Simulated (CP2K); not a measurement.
# B3H3O3 (SMILES B1OBOBO1): PM3

Aim: the energy change on altering one bond length of B3H3O3 at PM3, from 2 runs. 

The calculation is run with CP2K 2026.2.

4 further runs of the same task are left out: 3 that didn't finish, 1 set aside as unsound or not needed.

**1. The system as given**

B3H3O3 has 9 atoms, charge 0, and is taken as a singlet. SMILES: `B1OBOBO1`. The coordinates come from a PBE0-D4/def2-TZVP relaxation. This is one conformer, not always the lowest.

Bond lengths: B1–O2 1.372 Å, O2–B3 1.372 Å, B3–O4 1.372 Å, O4–B5 1.372 Å, B1–O6 1.372 Å, B5–O6 1.372 Å, B1–H7 1.190 Å, B3–H8 1.190 Å, B5–H9 1.190 Å. Some angles: B1–O2–B3 120.3°, O2–B1–O6 119.7°, O2–B3–O4 119.7°, B3–O4–B5 120.3°, O4–B5–O6 119.7°, B1–O6–B5 120.3°, O2–B1–H7 120.2°, O6–B1–H7 120.2°, O2–B3–H8 120.2°, O4–B3–H8 120.2°.

**2. A single-point energy at PM3**

molecule.xyz

```xyz
9

B      1.301600     0.115800    -0.424700
O      0.612800    -1.053500    -0.624800
B     -0.686900    -1.172700    -0.202300
O     -1.297400    -0.115400     0.423200
B     -0.614800     1.056900     0.626900
O      0.684600     1.168900     0.201600
H      2.429300     0.216200    -0.792600
H     -1.281900    -2.188700    -0.377500
H     -1.147300     1.972500     1.170100
```

mol.inp

```
&global
   project_name mol
   run_type ENERGY
   print_level MEDIUM
&end global

&force_eval
   method QS
   &dft
      ! Quickstep
      &qs
         method PM3
         eps_default 1.0E-10
         &se
            &coulomb
               cutoff [angstrom] 50
               rc_range [angstrom] 0
            &end coulomb
            &exchange
               cutoff [angstrom] 50
               rc_range [angstrom] 0
            &end exchange
         &end se
      &end qs
      ! cluster boundary conditions
      &poisson
         periodic NONE
         poisson_solver ANALYTIC
      &end poisson
      ! self-consistent field
      &scf
         scf_guess ATOMIC
         eps_scf 1.0E-07
         max_scf 100
         added_mos 2
         &diagonalization
            algorithm STANDARD
         &end diagonalization
         &mixing
            method DIRECT_P_MIXING
            alpha 0.4
         &end mixing
      &end scf
      &print
         &moments
            periodic F
            reference COM
            max_moment 1
         &end moments
         &mo ON
            energies T
            occupation_numbers T
            ndigits 6
            &each
               qs_scf 0
            &end each
            add_last NUMERIC
         &end mo
         &hirshfeld OFF
         &end hirshfeld
      &end print
   &end dft
   ! structure
   &subsys
      ! box in angstrom
      &cell
         abc 13.7 14.2 12
         periodic NONE
      &end cell
      &topology
         coord_file_name molecule.xyz
         coord_file_format XYZ
         &center_coordinates
         &end center_coordinates
      &end topology
   &end subsys
&end force_eval
```

Launch:

```sh
$ OMP_NUM_THREADS=1 cp2k.psmp -i mol.inp > mol.out 2>&1
```

The program printed:

```text
CP2K| version string:                                       CP2K version 2026.2
[...]
 GLOBAL| Method name                                                        CP2K
[...]
 GLOBAL| Run type                                                         ENERGY
[...]
                             - Atoms:                                          9
[...]
                             - Spherical basis functions:                     27
[...]
 Number of electrons:                                                         30
[...]
     1 P_Mix/Diag. 0.40E+00    0.0     0.63145708       -33.7046297581 -3.37E+01
[...]
    18 DIIS/Diag.  0.12E-07    0.0     0.00000004       -40.7283936765 -8.53E-14
  *** SCF run converged in    18 steps ***
  Core-core repulsion energy [eV]:                           2315.89897961410497
  Core Hamiltonian energy [eV]:                             -1820.78234363307229
  Two-electron integral energy [eV]:                        -3206.78518034714853
  Electronic energy [eV]:                                   -3424.17493380664655
  Total energy [eV]:                                        -1108.27595419254135
  Atomic reference energy [eV]:                              1095.75584351668567
  Heat of formation [kcal/mol]:                              -288.72063397652335
[...]
 SE_DIPOLE| Moment [Debye]          0.00057917       0.00027916       0.00052703
 SE_DIPOLE| Derivative [a.u.]       0.00000000       0.00000000       0.00000000
 ENERGY| Total FORCE_EVAL ( QS ) energy [hartree]            -40.728393676513221
[...]
```

Run time: 1.5 s. Hardware: 1 thread of Intel Xeon at 2.70GHz, shared host; peak memory 0.28 GiB.

**3. The distorted shape, same level**

molecule.xyz

```xyz
9

B      1.567835    -0.341975    -0.696285
O      0.879035    -1.511275    -0.896385
B     -0.420665    -1.630475    -0.473885
O     -1.031165    -0.573175     0.151615
B     -0.348565     0.599125     0.355315
O      0.950835     0.711125    -0.069985
H      2.695535    -0.241575    -1.064185
H     -1.015665    -2.646475    -0.649085
H     -1.147300     1.972500     1.170100
```

qs.inp

```
&GLOBAL
  PROJECT qs
  RUN_TYPE ENERGY
  PRINT_LEVEL MEDIUM
&END GLOBAL

&FORCE_EVAL
  METHOD QUICKSTEP
  &DFT
    # Quickstep
    &QS
      METHOD PM3
      EPS_DEFAULT 1.0E-10
      &SE
        &COULOMB
          CUTOFF [angstrom] 50
          RC_RANGE [angstrom] 0
        &END COULOMB
        &EXCHANGE
          CUTOFF [angstrom] 50
          RC_RANGE [angstrom] 0
        &END EXCHANGE
      &END SE
    &END QS
    # cluster boundary conditions
    &POISSON
      PERIODIC NONE
      POISSON_SOLVER ANALYTIC
    &END POISSON
    &SCF
      SCF_GUESS ATOMIC
      EPS_SCF 1.0E-07
      MAX_SCF 100
      ADDED_MOS 2
      &DIAGONALIZATION
        ALGORITHM STANDARD
      &END DIAGONALIZATION
      &MIXING
        METHOD DIRECT_P_MIXING
        ALPHA 0.4
      &END MIXING
    &END SCF
    &PRINT
      &MOMENTS
        PERIODIC F
        REFERENCE COM
        MAX_MOMENT 1
      &END MOMENTS
      &MO ON
        ENERGIES T
        OCCUPATION_NUMBERS T
        NDIGITS 6
        &EACH
          QS_SCF 0
        &END EACH
        ADD_LAST NUMERIC
      &END MO
      &HIRSHFELD OFF
      &END HIRSHFELD
    &END PRINT
  &END DFT
  # structure
  &SUBSYS
    # vacuum box
    &CELL
      ABC 13.8 14.6 12.2
      PERIODIC NONE
    &END CELL
    &TOPOLOGY
      COORD_FILE_NAME molecule.xyz
      COORD_FILE_FORMAT XYZ
      &CENTER_COORDINATES
      &END CENTER_COORDINATES
    &END TOPOLOGY
  &END SUBSYS
&END FORCE_EVAL
```

Launch:

```sh
$ OMP_NUM_THREADS=1 cp2k.psmp -i qs.inp -o qs.out
```

The program printed:

```text
CP2K| version string:                                       CP2K version 2026.2
[...]
 GLOBAL| Method name                                                        CP2K
[...]
 GLOBAL| Run type                                                         ENERGY
[...]
                             - Atoms:                                          9
[...]
                             - Spherical basis functions:                     27
[...]
 Number of electrons:                                                         30
[...]
     1 P_Mix/Diag. 0.40E+00    0.0     0.63321660       -33.7847737543 -3.38E+01
[...]
    18 DIIS/Diag.  0.77E-07    0.0     0.00000006       -40.6624919629 -1.14E-13
  *** SCF run converged in    18 steps ***
  Core-core repulsion energy [eV]:                           2290.50627582008428
  Core Hamiltonian energy [eV]:                             -1818.96372834904400
  Two-electron integral energy [eV]:                        -3156.05044967581307
  Electronic energy [eV]:                                   -3396.98895318695077
  Total energy [eV]:                                        -1106.48267736686648
  Atomic reference energy [eV]:                              1095.75584351668567
  Heat of formation [kcal/mol]:                              -247.36668468574450
[...]
 SE_DIPOLE| Moment [Debye]         -0.24790766       0.42753808       0.25399412
 SE_DIPOLE| Derivative [a.u.]       0.00000000       0.00000000       0.00000000
 ENERGY| Total FORCE_EVAL ( QS ) energy [hartree]            -40.662491962909527
[...]
```

Wall time 1.3 s (1 thread of Intel Xeon at 2.70GHz, shared host); peak memory 0.28 GiB.

**4. What came out**

At PM3:

| quantity | value |
| --- | --- |
| first shape: total energy | -40.72839 Eh |
| first shape: dipole moment | 0.00 D |
| first shape: HOMO energy | -11.87 eV |
| first shape: LUMO energy | 0.29 eV |
| first shape: HOMO–LUMO gap | 12.16 eV |
| first shape: heat of formation | -288.7 kcal/mol |
| distorted shape: total energy | -40.66249 Eh |
| distorted shape: dipole moment | 0.56 D |
| distorted shape: HOMO energy | -10.53 eV |
| distorted shape: LUMO energy | 0.21 eV |
| distorted shape: HOMO–LUMO gap | 10.74 eV |
| distorted shape: heat of formation | -247.4 kcal/mol |
| energy change with the B5–H9 bond stretched from 1.190 to 1.786 Å | 1.793 eV |

With the B5–H9 bond stretched from 1.190 to 1.786 Å the energy rises by 1.79 eV (173 kJ/mol). The first shape isn't relaxed at this level, so the change isn't measured from a minimum.
